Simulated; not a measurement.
# Li3Cl2: one candidate structure, part 4 of 4

Where does Li3Cl2 go from the start given, Th3Ga2 type (P4/mbm, No. 127)?

DFT PBE, scalar-relativistic, plane waves, PAW. The steps go on from the part before.

## Step 5: Changing settings: dispersion d4, n_extra_bands 2

Contents of input.yaml:

```yaml
crystal:
  lattice:
    - [7.0460771766, 0.0, 0.0]
    - [0.0, 7.0460771766, 0.0]
    - [0.0, 0.0, 3.8224258258]
  atoms:
    - { symbol: Li, position: [0.0, 0.0, 0.0] }
    - { symbol: Li, position: [0.5, 0.5, 0.0] }
    - { symbol: Li, position: [0.185604901, 0.685604901, 0.5] }
    - { symbol: Li, position: [0.314395099, 0.185604901, 0.5] }
    - { symbol: Li, position: [0.814395099, 0.314395099, 0.5] }
    - { symbol: Li, position: [0.685604901, 0.814395099, 0.5] }
    - { symbol: Cl, position: [0.3255300726, 0.8255300726, 0.0] }
    - { symbol: Cl, position: [0.1744699274, 0.3255300726, 0.0] }
    - { symbol: Cl, position: [0.6744699274, 0.1744699274, 0.0] }
    - { symbol: Cl, position: [0.8255300726, 0.6744699274, 0.0] }
basis:
  ecutwfc: 420
kpoints:
  mp_grid: { grid: [6, 6, 10] }
hamiltonian:
  xc: pbe
  dispersion: d4
scf:
  occupations: { method: gaussian, width: 0.1 }
  n_extra_bands: 2
output:
  forces: true
  eigenvalues: true
  stress: true
```

The run is started by

```bash
$ dft run input.yaml --threads 1 --pin off --max-ram 2560MiB --backend cpu --events-out ev --progress --plain --runs-dir out
```

What it wrote (excerpt; [...] marks lines left out):

```text
Warning: RAYON_NUM_THREADS=1 ignored (pool sized by the plan → 1); use --threads N
scf.n_extra_bands = 2 over 23 filled bands (N_el = 46.0): the run solves 25 bands
[...]
Pseudopotentials: kind: paw
Pseudopotential: Li, paw, valence charge 3, recommended cutoff 420 eV (normal), Li.paw
Pseudopotential: Cl, paw, valence charge 7, recommended cutoff 420 eV (normal), Cl.paw
Functional definition: PBE
[...]
Crystal: 10 atoms, lattice volume = 189.773 Å³
[...]
  atom   5  Li     0.00036721     0.00036721     0.00000000
  atom   6  Li    -0.00036721     0.00036721     0.00000000
  atom   7  Cl    -0.00314269    -0.00314269     0.00000000
  atom   8  Cl     0.00314269    -0.00314269     0.00000000
[...]
--- Stress (GPa, compression-positive) ---
       -0.750399       0.000000       0.000000
        0.000000      -0.750399       0.000000
        0.000000       0.000000      -0.747399
  P = ⅓ Tr σ = -0.7494 GPa (-7.494 kbar)
--- Band table (eV; the first three rows and the last of 60) ---
[... band rows left out ...]
[...]
```

Wall time 23 s (1 thread of Intel Xeon Platinum 8259CL at 2.50GHz (Skylake/Cascade Lake), shared host); peak memory 0.57 GiB.

| run | ending | energy change | pressure (GPa) | gap (eV) | force (eV/Å) | cycles | time |
| --- | --- | --- | --- | --- | --- | --- | --- |
| step 4 | converged | 0 | 0.0 | 0.00 | 0.00 | - | 3.5 min |
| variant | converged | -82.3 meV/atom (offset of the dispersion model) | -0.7 | 0.00 | 0.00 | 7 | 23 s |

Changing the dispersion term and band count moves the energy by -82.3 meV/atom, and the pressure goes from 0.0 to -0.7 GPa. The dispersion term adds attraction between atoms and pulls the pressure down.

## Step 6: Results

This closing draws on all 4 parts. Changes of volume or cell count from the first structure of part 1.

Formation energies count from the elements, computed with the same settings in runs not shown here.

```
                          quantity                                                                      value
                              cell  a = 7.046 Å, b = 7.046 Å, c = 3.822 Å, α = 90.00°, β = 90.00°, γ = 90.00°
                       space group                                                           P4/mbm (No. 127)
                            volume                                                              18.98 Å³/atom
                   gap on the mesh                                                               none (metal)
formation energy from the elements                                                             -1.211 eV/atom
```

**Reading.** The space group stayed P4/mbm, and from the first guess the volume went from 18.87 to 18.98 Å³/atom. With -1.21 eV/atom it lies under the elements, which doesn't yet make it stable against other compounds of them. Spin polarisation is off in the runs that give these values; a magnetic solution could lie lower.
